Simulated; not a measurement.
# ZnGaC4N4: what a guessed cell relaxes into, part 3 of 4

Aim: relax a trial structure of ZnGaC4N4 and see where it ends.

DFT PBE, scalar-relativistic, plane waves, PAW. The steps go on from the part before.

## Step 5: Spin check on a coarse mesh

The input, input.yaml:

```yaml
crystal:
  lattice:
    - [5.8539977431, 0.0, 0.0]
    - [0.0, 5.8539977431, 0.0]
    - [0.0, 0.0, 5.8539977431]
  atoms:
    - { symbol: Zn, position: [0.0, 0.0, 0.0] }
    - { symbol: Ga, position: [0.5, 0.5, 0.5] }
    - { symbol: C, position: [0.1976711149, 0.1976711149, 0.1976711149], spin: 1.0 }
    - { symbol: C, position: [0.1976711149, 0.8023288851, 0.8023288851], spin: 1.0 }
    - { symbol: C, position: [0.8023288851, 0.1976711149, 0.8023288851], spin: 1.0 }
    - { symbol: C, position: [0.8023288851, 0.8023288851, 0.1976711149], spin: 1.0 }
    - { symbol: "N", position: [0.3137520517, 0.3137520517, 0.3137520517], spin: 1.0 }
    - { symbol: "N", position: [0.3137520517, 0.6862479483, 0.6862479483], spin: 1.0 }
    - { symbol: "N", position: [0.6862479483, 0.3137520517, 0.6862479483], spin: 1.0 }
    - { symbol: "N", position: [0.6862479483, 0.6862479483, 0.3137520517], spin: 1.0 }
basis:
  ecutwfc: 420
kpoints:
  mp_grid: { grid: [4, 4, 4] }
hamiltonian:
  xc: pbe
scf:
  occupations: { method: gaussian, width: 0.1 }
  lower_state_search: "off"
output:
  forces: true
  stress: true
  eigenvalues: true
  populations: true
magnetization:
  spin_polarized: true
```

Command:

```
dft run input.yaml --threads 1 --pin off --max-ram 2560MiB --backend cpu --events-out ev --progress --plain --runs-dir out
```

Standard output, cut to the lines that bear on the results:

```text
[...]
SCF converged after 21 iterations
Magnetization: 0.5930 μB (30.7965 up, 30.2035 down)
Absolute magnetization: 0.6061 μB (∫|ρ↑−ρ↓|, with the PAW one-centre terms)
Spin contamination: 0.0004 ħ² per cell (⟨S²⟩ above its minimum at these occupations)
[...]
Free energy (F): -9637.208701 eV
[...]
E sigma→0 (E₀):  -9637.187152 eV
Entropy (-TS):   -0.043098 eV (-4.310 meV/atom)
Fermi energy:    3.910154 eV
[...]
--- Löwdin populations: 10 sites ---
  site symbol       q [e]    m [muB]
     0     Zn     10.4997     0.0030
     1     Ga     12.1756     0.0698
     2      C      4.2203     0.0956
     3      C      4.2203     0.0956
     4      C      4.2203     0.0956
     5      C      4.2203     0.0956
     6      N      5.2182     0.0253
     7      N      5.2182     0.0253
     8      N      5.2182     0.0253
     9      N      5.2182     0.0253
  spilling = 0.009360 (of n_electrons = 61.000000)
```

Run time: 67 s. Hardware: 1 thread of Intel Xeon at 2.50GHz (Skylake/Cascade Lake), shared host; peak memory 0.5 GiB.

Per atom:

```
atom  moment in the atom's sphere (μB)  Löwdin electrons
 Zn1                              0.01             10.50
 Ga2                              0.01             12.18
  C3                              0.02              4.22
  C4                              0.02              4.22
  C5                              0.02              4.22
  C6                              0.02              4.22
  N7                              0.01              5.22
  N8                              0.01              5.22
  N9                              0.01              5.22
 N10                              0.01              5.22
```

The Löwdin counts miss 0.57 of the 61 electrons, which the atomic orbitals do not span, so they are no charges.

The same cell is solved with trial moments on C and N. The largest site moment that stays is 0.02 μB and the cell's total 0.59 μB. The workflow keeps spin only above 0.25 μB on a site, so the next run goes without spin, although a moment survived, so a magnetic state may lie a little lower.

## Step 6: Full relaxation

The end of the coarse run is made exact in the group found at a tolerance of 0.06 Å and reduced to its primitive cell.

The input, input.yaml:

```yaml
crystal:
  lattice:
    - [5.8539977431, 0.0, 0.0]
    - [0.0, 5.8539977431, 0.0]
    - [0.0, 0.0, 5.8539977431]
  atoms:
    - { symbol: Zn, position: [0.0, 0.0, 0.0] }
    - { symbol: Ga, position: [0.5, 0.5, 0.5] }
    - { symbol: C, position: [0.1976711149, 0.1976711149, 0.1976711149] }
    - { symbol: C, position: [0.1976711149, 0.8023288851, 0.8023288851] }
    - { symbol: C, position: [0.8023288851, 0.1976711149, 0.8023288851] }
    - { symbol: C, position: [0.8023288851, 0.8023288851, 0.1976711149] }
    - { symbol: "N", position: [0.3137520517, 0.3137520517, 0.3137520517] }
    - { symbol: "N", position: [0.3137520517, 0.6862479483, 0.6862479483] }
    - { symbol: "N", position: [0.6862479483, 0.3137520517, 0.6862479483] }
    - { symbol: "N", position: [0.6862479483, 0.6862479483, 0.3137520517] }
basis:
  ecutwfc: 420
kpoints:
  mp_grid: { grid: [6, 6, 6] }
hamiltonian:
  xc: pbe
scf:
  occupations: { method: gaussian, width: 0.1 }
output:
  forces: true
  stress: true
  eigenvalues: true
  write_density: true
  write_potential: true
  elf: true
  volumetric_format: npy
relax:
  adjacent_minimum: "off"
  f_tol: 0.01
  max_steps: 80
  cell: { stress_tol: 0.05 }
```

Command:

```
dft run input.yaml --threads 1 --pin off --max-ram 2560MiB --backend cpu --events-out ev --progress --plain --runs-dir out
```

Standard output:

```text
Warning: RAYON_NUM_THREADS=1 ignored (pool sized by the plan → 1); use --threads N
Engine: dft, x86_64-unknown-linux-gnu
Pseudopotentials: kind: paw
Pseudopotential: Zn, paw, valence charge 12, recommended cutoff 420 eV (normal), Zn.paw
Pseudopotential: Ga, paw, valence charge 13, recommended cutoff 420 eV (normal), Ga.paw
Pseudopotential: C, paw, valence charge 4, recommended cutoff 420 eV (normal), C.paw
Pseudopotential: N, paw, valence charge 5, recommended cutoff 420 eV (normal), N.paw
Functional definition: PBE
  parameter kappa = 0.804
  parameter beta = 0.06672455060314922
  exchange = pbe_x(kappa = kappa, mu = beta*pi^2/3)
  correlation = pbe_c(beta = beta)
Crystal: 10 atoms, lattice volume = 200.612 Å³
Basis set: ecut = 420 eV, 3887 PW (Γ), exchange–correlation on 80×80×80 points (8 copies of the dense FFT grid, shifted against one another)
Bands: 41, of which v1, the nominal top of the filled ones, is band 31 counted from 1 (30 counted from 0)
Symmetry: 24 space group operations
Space group: P-43m (ITA 215), of the structure as read, at distance tolerance 5.9e-5 Å
k-points: 20 of 216 (time reversal used)
Non-local potential: Zn, projectors of the file, l = 0: 2, l = 1: 2, l = 2: 3, l = 3: 1
Non-local potential: Ga, projectors of the file, l = 0: 2, l = 1: 2, l = 2: 3, l = 3: 1
Non-local potential: C, projectors of the file, l = 0: 2, l = 1: 2, l = 2: 1
Non-local potential: N, projectors of the file, l = 0: 2, l = 1: 2, l = 2: 1
PAW form: soft (Blöchl's): semilocal exchange-correlation on the pseudo side does not see the compensation charge
PAW one-centre angular grid: Zn, 590 points (default); XC on 64 Gauss nodes
PAW one-centre angular grid: Ga, 590 points (default); XC on 64 Gauss nodes
PAW one-centre angular grid: C, 110 points (default); XC on 64 Gauss nodes
PAW one-centre angular grid: N, 110 points (default); XC on 64 Gauss nodes
Initial density: superposition of atomic densities (neutral atoms: chi_scale 0, normalization atom), corrected by the library's trained network
Initial wavefunctions: pseudopotential atomic-orbital guess
Functional: x = pbe(κ = 0.804, μ = 0.2195149727645171), c = pbe(β = 0.06672455060314922)
SCF iter   1: F=—  HF=-9637.191054 eV  |F-HF|=—  |Δ(HF+E_count)|=         —  Δρ=2.32e-3  dr2=7.14e-3  ethr=1.77e-3  ⟨swp⟩=6.5  Hψ=3804  notcnv=0
preconditioner: auto → LDOS  [metal: Δε(μ)=0.009 eV  Ē_g=13.064 eV  σ=0.100 eV  W_gap=0.05  n_scr=32 (ndim 8)  ℏωp=20.5 eV  f_vac=0.301  D(μ)=9.07/eV (n_scr^D=80)  β→1.0]
SCF iter   2: F=—  HF=-9637.209053 eV  |F-HF|=—  |Δ(HF+E_count)|=   1.80e-2  Δρ=8.18e-4  dr2=9.94e-4  ethr=1.17e-5  ⟨swp⟩=2.0  Hψ=1596  notcnv=0  defer=1
SCF iter   3: F=—  HF=-9637.209123 eV  |F-HF|=—  |Δ(HF+E_count)|=   7.02e-5  Δρ=3.62e-4  dr2=1.98e-4  ethr=1.63e-6  ⟨swp⟩=2.0  Hψ=1405  notcnv=0  defer=1
SCF iter   4: F=—  HF=-9637.209047 eV  |F-HF|=—  |Δ(HF+E_count)|=   7.54e-5  Δρ=1.69e-4  dr2=8.37e-5  ethr=3.25e-7  ⟨swp⟩=2.5  Hψ=1501  notcnv=0  defer=1
SCF iter   5: F=—  HF=-9637.209128 eV  |F-HF|=—  |Δ(HF+E_count)|=   8.11e-5  Δρ=8.18e-5  dr2=2.70e-5  ethr=1.37e-7  ⟨swp⟩=2.9  Hψ=1342  notcnv=0  defer=1
SCF iter   6: F=—  HF=-9637.209131 eV  |F-HF|=—  |Δ(HF+E_count)|=   2.77e-6  Δρ=5.23e-5  dr2=9.14e-6  ethr=4.42e-8  ⟨swp⟩=2.8  Hψ=1323  notcnv=0  defer=1
SCF iter   7: F=—  HF=-9637.209130 eV  |F-HF|=—  |Δ(HF+E_count)|=   7.96e-7  Δρ=4.15e-5  dr2=3.87e-6  ethr=1.50e-8  ⟨swp⟩=2.0  Hψ=1203  notcnv=0  defer=1
SCF iter   8: F=—  HF=-9637.209129 eV  |F-HF|=—  |Δ(HF+E_count)|=   1.12e-6  Δρ=9.95e-6  dr2=6.58e-7  ethr=6.35e-9  ⟨swp⟩=2.0  Hψ=1185  notcnv=0  defer=1
SCF iter   9: F=—  HF=-9637.209129 eV  |F-HF|=—  |Δ(HF+E_count)|=   8.48e-8  Δρ=5.82e-6  dr2=1.18e-7  ethr=1.08e-9  ⟨swp⟩=2.4  Hψ=1183  notcnv=0  defer=1
SCF iter  10: F=-9637.209129 eV  HF=-9637.209129 eV  |F-HF|=2.83e-8  |Δ(HF+E_count)|=   9.01e-9  Δρ=3.62e-6  dr2=3.12e-8  ethr=1.64e-10  ⟨swp⟩=13.6  Hψ=5419  notcnv=0
SCF 1 converged in 10 iterations: F = -9637.209129 eV  dr2 = 3.12e-8
relax step   1: F+E_penalty+E_count = -9637.20912936 eV  Δ(F+E_penalty+E_count) = +0.000e0 eV  max|allowed force component| = 3.726e-2 eV/Å  Δτ_max = 0.0000 Å  P = +0.042 GPa  Ω = 200.612 Å³  (10 SCF iters, dr2 threshold 1.00e-7 eV, accepted)
Crystal: 10 atoms, lattice volume = 200.683 Å³
Initial density: handed on by an earlier stage of this run
Initial wavefunctions: those handed on with the density
iter 1 solved again at ethr=3.02e-7 eV; its pass at ethr=3.10e-3 eV (dr2=1.84e-4 eV) is discarded
SCF iter   1: F=—  HF=-9637.209093 eV  |F-HF|=—  |Δ(HF+E_count)|=         —  Δρ=3.01e-4  dr2=1.44e-4  ethr=3.02e-7  ⟨swp⟩=1.4  Hψ=2929  notcnv=0
preconditioner: auto → LDOS  [metal: Δε(μ)=0.008 eV  Ē_g=13.067 eV  σ=0.100 eV  W_gap=0.05  n_scr=32 (ndim 8)  ℏωp=20.5 eV  f_vac=0.302  D(μ)=9.07/eV (n_scr^D=80)  β→1.0]
SCF iter   2: F=—  HF=-9637.209065 eV  |F-HF|=—  |Δ(HF+E_count)|=   2.83e-5  Δρ=6.95e-5  dr2=1.12e-5  ethr=2.36e-7  ⟨swp⟩=2.2  Hψ=1447  notcnv=0
SCF iter   3: F=—  HF=-9637.209168 eV  |F-HF|=—  |Δ(HF+E_count)|=   1.03e-4  Δρ=4.37e-5  dr2=6.45e-6  ethr=1.84e-8  ⟨swp⟩=2.0  Hψ=1172  notcnv=0
SCF iter   4: F=—  HF=-9637.209168 eV  |F-HF|=—  |Δ(HF+E_count)|=   3.80e-7  Δρ=4.47e-5  dr2=4.24e-6  ethr=1.06e-8  ⟨swp⟩=2.0  Hψ=1202  notcnv=0
SCF iter   5: F=—  HF=-9637.209166 eV  |F-HF|=—  |Δ(HF+E_count)|=   1.20e-6  Δρ=9.66e-6  dr2=4.58e-7  ethr=6.95e-9  ⟨swp⟩=2.0  Hψ=1172  notcnv=0
SCF iter   6: F=-9637.209166 eV  HF=-9637.209166 eV  |F-HF|=3.88e-8  |Δ(HF+E_count)|=   3.96e-9  Δρ=5.26e-6  dr2=7.36e-8  ethr=1.42e-10  ⟨swp⟩=7.5  Hψ=5751  notcnv=0
SCF 2 converged in 6 iterations: F = -9637.209166 eV  dr2 = 7.36e-8
relax step   2: F+E_penalty+E_count = -9637.20916634 eV  Δ(F+E_penalty+E_count) = -3.698e-5 eV  max|allowed force component| = 8.222e-3 eV/Å  Δτ_max = 0.0011 Å  P = +0.006 GPa  Ω = 200.683 Å³  energy of the carried Pulay correction = -1.409e-4 eV  (6 SCF iters, dr2 threshold 8.68e-8 eV, accepted)
Initial wavefunctions: pseudopotential atomic-orbital guess (no wavefunctions were taken with the density)
iter 1 solved again at ethr=1.21e-7 eV; its pass at ethr=3.10e-3 eV (dr2=7.35e-5 eV) is discarded
SCF iter   1: F=—  HF=-9637.209200 eV  |F-HF|=—  |Δ(HF+E_count)|=         —  Δρ=5.17e-6  dr2=6.64e-8  ethr=1.21e-7  ⟨swp⟩=3.5  Hψ=5974  notcnv=0
preconditioner: auto → LDOS  [metal: Δε(μ)=0.008 eV  Ē_g=13.067 eV  σ=0.100 eV  W_gap=0.05  n_scr=32 (ndim 8)  ℏωp=20.5 eV  f_vac=0.302  D(μ)=9.06/eV (n_scr^D=80)  β→1.0]
SCF iter   2: F=—  HF=-9637.209307 eV  |F-HF|=—  |Δ(HF+E_count)|=   1.08e-4  Δρ=4.42e-6  dr2=3.84e-8  ethr=1.09e-10  ⟨swp⟩=3.0  Hψ=1895  notcnv=0
SCF iter   3: F=—  HF=-9637.209307 eV  |F-HF|=—  |Δ(HF+E_count)|=  9.04e-10  Δρ=3.67e-6  dr2=3.18e-8  ethr=6.30e-11  ⟨swp⟩=2.0  Hψ=1352  notcnv=0
SCF iter   4: F=—  HF=-9637.209307 eV  |F-HF|=—  |Δ(HF+E_count)|=   5.54e-9  Δρ=1.72e-6  dr2=8.11e-9  ethr=5.21e-11  ⟨swp⟩=2.1  Hψ=1212  notcnv=0
SCF iter   5: F=—  HF=-9637.209307 eV  |F-HF|=—  |Δ(HF+E_count)|=  1.73e-10  Δρ=1.19e-6  dr2=3.41e-9  ethr=1.33e-11  ⟨swp⟩=2.3  Hψ=1285  notcnv=0
SCF iter   6: F=—  HF=-9637.209307 eV  |F-HF|=—  |Δ(HF+E_count)|=  6.37e-11  Δρ=6.94e-7  dr2=1.72e-9  ethr=5.59e-12  ⟨swp⟩=2.0  Hψ=920  notcnv=0
SCF iter   7: F=—  HF=-9637.209307 eV  |F-HF|=—  |Δ(HF+E_count)|=  2.89e-10  Δρ=3.47e-7  dr2=3.11e-10  ethr=2.81e-12  ⟨swp⟩=2.1  Hψ=1167  notcnv=0
SCF iter   8: F=-9637.209307 eV  HF=-9637.209307 eV  |F-HF|=0.00e0  |Δ(HF+E_count)|=  3.09e-11  Δρ=1.12e-7  dr2=1.85e-11  ethr=1.00e-12  ⟨swp⟩=6.1  Hψ=4206  notcnv=0
SCF 3 converged in 8 iterations: F = -9637.209307 eV  dr2 = 1.85e-11
relax step   3: F+E_penalty+E_count = -9637.20930725 eV  Δ(F+E_penalty+E_count) = -1.409e-4 eV  max|allowed force component| = 8.133e-3 eV/Å  Δτ_max = 0.0000 Å  P = +0.007 GPa  Ω = 200.683 Å³  stress off target by 7.13e-3 GPa  SCF on the basis re-selected at this cell (its energy is not comparable with the rows above)  (8 SCF iters)
basis re-selected at this cell: Δ(F+E_penalty+E_count) = -1.409e-4 eV, ΔP = +0.001 GPa vs the last step (what re-selecting the basis moved, of the pressure what is left beyond the Pulay correction that the steps carried, after the strain that the cell walked since its last selection, with what the two solves' SCF thresholds leave and, on support functions, any second-order correction that the steps lacked; it is no measure of the basis error at this ecutwfc). This SCF's stress stands 7.13e-3 GPa from its target on what of the cell is left free (relax.cell.stress_tol is 5.00e-2 GPa) and its largest allowed force component is 8.13e-3 eV/Å (relax.f_tol is 1.00e-2 eV/Å): within both
SCF converged after 8 iterations
Free energy (F): -9637.209307 eV
Harris-Foulkes:  -9637.209307 eV  (|F-HF|=0.00e0)
Internal energy: -9637.163983 eV  (E = F + TS)
E sigma→0 (E₀):  -9637.186645 eV
Entropy (-TS):   -0.045324 eV (-4.532 meV/atom)
Fermi energy:    3.914306 eV
--- Per-component energies (eV) ---
  E_band       = -460.210330
  E_kinetic    = 1100.373893
  E_local      = -7526.458636  (includes V_loc(G=0)·N_el)
  E_nonlocal   = 1343.448048
  E_hartree    = 3085.995868
  E_xc         = -622.308905
  E_vxc        = -630.840783  (∫ρ·V_xc dr)
  E_paw        = -4727.720034  (= ΣΔE_a)
  E_vpaw       = -918.724477  (= ΣTr[D̂ρ^β])
  E_aug_tail   = -0.000083  (compensation charges beyond the density's cutoff)
  E_ewald      = -2290.494134
  E_smearing   = -0.045324  (= −TS)
  E_closure    = 0.000000  (closes the sum)
  Σ components = -9637.209307   (vs F -9637.209307, Δ=0.00e0)
--- Forces (eV/Å), atoms counted from 1 ---
  atom   1  Zn     0.00000000     0.00000000    -0.00000000
  atom   2  Ga     0.00000000    -0.00000000    -0.00000000
  atom   3  C      0.00538705     0.00538705     0.00538705
  atom   4  C      0.00538705    -0.00538705    -0.00538705
  atom   5  C     -0.00538705     0.00538705    -0.00538705
  atom   6  C     -0.00538705    -0.00538705     0.00538705
  atom   7  N      0.00813304     0.00813304     0.00813304
  atom   8  N      0.00813304    -0.00813304    -0.00813304
  atom   9  N     -0.00813304     0.00813304    -0.00813304
  atom  10  N     -0.00813304    -0.00813304     0.00813304
  max |Σ_I F_I| component: 9.02e-17 eV/Å
--- Stress (GPa, compression-positive) ---
        0.007127      -0.000000       0.000000
       -0.000000       0.007127      -0.000000
       -0.000000       0.000000       0.007127
  P = ⅓ Tr σ = 0.0071 GPa (0.071 kbar)
--- Band table (eV; the first three rows and the last of 20) ---
  k-point 0: bands = ["-17.1276", "-16.9557", "-16.9557", "-16.9557", "-14.1956", "-14.1956", "-14.1956", "-14.0494", "-14.0494", "-9.5495", "-6.8003", "-6.8003", "-6.8003", "-6.0844", "-5.5371", "-5.5371", "-5.5371", "-5.1631", "-5.1631", "-3.2473", "-3.2473", "-2.9255", "-2.9255", "-2.9255", "-2.7983", "-2.7983", "-2.7983", "-2.2486", "-2.2486", "-2.2486", "3.8439", "3.8439", "3.8439", "4.5852", "4.5852", "5.5971", "6.0634", "6.0634", "6.0634", "6.3752", "9.2520"]
  k-point 1: bands = ["-17.1206", "-16.9627", "-16.9557", "-16.9557", "-14.1969", "-14.1955", "-14.1955", "-14.0494", "-14.0493", "-9.5309", "-6.9419", "-6.8025", "-6.8025", "-5.9767", "-5.5315", "-5.5315", "-5.4869", "-5.1604", "-5.1557", "-3.3037", "-3.2344", "-2.9900", "-2.9900", "-2.9420", "-2.8334", "-2.8334", "-2.8201", "-2.2306", "-2.1363", "-2.1363", "3.8817", "3.8817", "3.8914", "4.5514", "4.6636", "5.7429", "5.9158", "5.9158", "5.9598", "6.4528", "8.9118"]
  k-point 2: bands = ["-17.1042", "-16.9789", "-16.9556", "-16.9556", "-14.1993", "-14.1952", "-14.1952", "-14.0494", "-14.0491", "-9.4917", "-7.1512", "-6.8068", "-6.8068", "-5.8658", "-5.5200", "-5.5200", "-5.3633", "-5.1551", "-5.1259", "-3.4217", "-3.2032", "-3.1119", "-3.1119", "-2.9737", "-2.8685", "-2.8578", "-2.8578", "-2.1999", "-1.9639", "-1.9639", "3.9713", "3.9713", "4.0342", "4.4359", "4.8696", "5.6264", "5.6264", "5.7066", "6.0893", "6.6850", "8.0598"]
  k-point 19: bands = ["-17.0732", "-16.9722", "-16.9722", "-16.9722", "-14.1958", "-14.1958", "-14.1958", "-14.0487", "-14.0487", "-9.5813", "-6.8191", "-6.8191", "-6.8191", "-5.9756", "-5.5733", "-5.5733", "-5.5733", "-5.1295", "-5.1295", "-3.3905", "-3.3905", "-3.3905", "-2.7965", "-2.7965", "-2.6656", "-2.6656", "-2.6656", "-2.2435", "-2.2435", "-2.2435", "4.2715", "4.2715", "4.2715", "4.7266", "4.7266", "5.8869", "5.9824", "5.9824", "5.9824", "7.7768", "7.7768"]
--- Relaxed structure (2 steps of the walk, 2 accepted, 1 SCFs on fresh bases) ---
  F+E_penalty+E_count = -9637.20930725 eV   max|allowed force component| = 8.133e-3 eV/Å   (the final SCF, on the basis selected at the relaxed cell)
  cell:  # Å, volume = 200.6835 Å³
    - [5.854689342404256, 6.419766481290786e-35, 6.419766481290786e-35]
    - [6.419766481290786e-35, 5.854689342404256, 1.1555579666323415e-33]
    - [6.419766481290786e-35, 1.1555579666323415e-33, 5.854689342404256]
  atoms:
    - { symbol: Zn, position: [-5.556214163714183e-21, -5.556214163714567e-21, -2.1932931179748564e-35] }
    - { symbol: Ga, position: [0.5, 0.5, 0.5] }
    - { symbol: C, position: [0.19776143217431455, 0.19776143217431455, 0.19776143217431455] }
    - { symbol: C, position: [0.19776143217431455, 0.8022385678256853, 0.8022385678256853] }
    - { symbol: C, position: [0.8022385678256853, 0.19776143217431455, 0.8022385678256853] }
    - { symbol: C, position: [0.8022385678256853, 0.8022385678256853, 0.19776143217431455] }
    - { symbol: N, position: [0.31386136863867425, 0.31386136863867425, 0.31386136863867425] }
    - { symbol: N, position: [0.31386136863867425, 0.6861386313613258, 0.6861386313613258] }
    - { symbol: N, position: [0.6861386313613258, 0.31386136863867425, 0.6861386313613258] }
    - { symbol: N, position: [0.6861386313613258, 0.6861386313613258, 0.31386136863867425] }
```

It took 1.8 min on 1 thread of Intel Xeon at 2.50GHz (Skylake/Cascade Lake), shared host; peak memory 0.51 GiB.

The steps of the relaxation:

```
step  energy from step 1 (eV/cell)  largest force component (eV/Å)  pressure (GPa)  volume (Å³)
   1                        0.0000                          0.0373            0.04       200.61
   2                        0.0000                          0.0082            0.01       200.68
   3                       -0.0002                          0.0081            0.01       200.68
```

Step 1 is the start. Step 3 repeats the geometry before it on a plane-wave basis chosen anew for that cell, so its energy need not be comparable with the rows above.

|  | before | after | change |
| --- | --- | --- | --- |
| a (Å) | 5.854 | 5.855 | 0.0 % |
| b (Å) | 5.854 | 5.855 | 0.0 % |
| c (Å) | 5.854 | 5.855 | 0.0 % |
| volume (Å³/atom) | 20.06 | 20.07 | 0.0 % |
| shortest distance (Å) | 1.177 | 1.177 | 0.0 % |
| space group (0.01 Å) | P-43m | P-43m | same |

The run keeps the 24 symmetry operations of the start, so it could not have lowered the symmetry.

Density in a lattice plane of the grid's cell (edges 5.85 and 5.85 Å, at 0.198 of the third edge), which holds C.

Ten even steps from ' ' (0.01 e/Å³) to '@' (2.13 e/Å³):
```
                                    ..::::::....
                                ..::--++++==::..
                              ..::==**##%%**--..
                            ..::==**%%%%%%**==..
                            ..--++%%@@%%**==::..
                            ..--**##%%**==::..  
                            ..--==++==--::..    
                            ....::::::..        
                                ....            
                                                
              ....                              
          ..::::::....                          
      ..::--==++==--..                          
    ..::==**%%##**--..                          
  ..::==**%%@@%%++--..                          
  ..==**%%%%%%**==::..                          
  ..--**%%##**==::..                            
  ..::==++++--::..                              
  ....::::::..                                  
                                                
```
Columns run along the first of these edges and rows up along the second, over one cell in 24 and 20 even steps from the bottom left corner. Atoms in the plane (fractional): C at (0.20, 0.20), C at (0.80, 0.80).

ELF in the same plane.

Ten even steps from ' ' (0.00) to '@' (0.92):
```
::....::------::..          ..--++##%%@@@@%%**--
--::........              ..--==**##%%%%@@@@@@**
**--....                ..--==**##**==--**@@@@%%
##==..                ..::==**##%%##--  ..##@@@@
**--..                ..--++##%%%%%%**----**%%%%
++::                  ::==**##%%%%@@@@%%######**
::..                  ..--**##%%%%%%%%%%##**++==
                        ::==**##%%####**++==--::
            ......        ::==********++==::..  
        ..----====--..      ..--====----..      
    ..::==++********==::        ......          
  ::--==++######%%##**==::                      
::==++**##%%%%%%%%%%##**--..                  ..
++**######%%@@@@%%%%##**==::                  ::
**%%%%**----**%%%%%%##++--..                ..--
##@@@@##..  --##%%##**==::..                ..==
**%%@@@@**--==**##**==--..                ....--
--**@@@@@@%%%%##**==--..              ........::
::--**%%@@@@%%##++--..          ..::------::....
....::==**##**++--..          ..--++**##**==::..
```
Columns run along the first of these edges and rows up along the second, over one cell in 24 and 20 even steps from the bottom left corner. Atoms in the plane (fractional): C at (0.20, 0.20), C at (0.80, 0.80).

Both are smooth fields of the valence electrons: close to the nuclei they are not physical.

Outside the cores ELF peaks at 0.94 on the C–Zn line, 0.7 Å from C; 0.88 on the N–Ga line, 0.7 Å from N; 0.86 between the atoms, 0.7 Å from C.

[end of part 3 of 4]
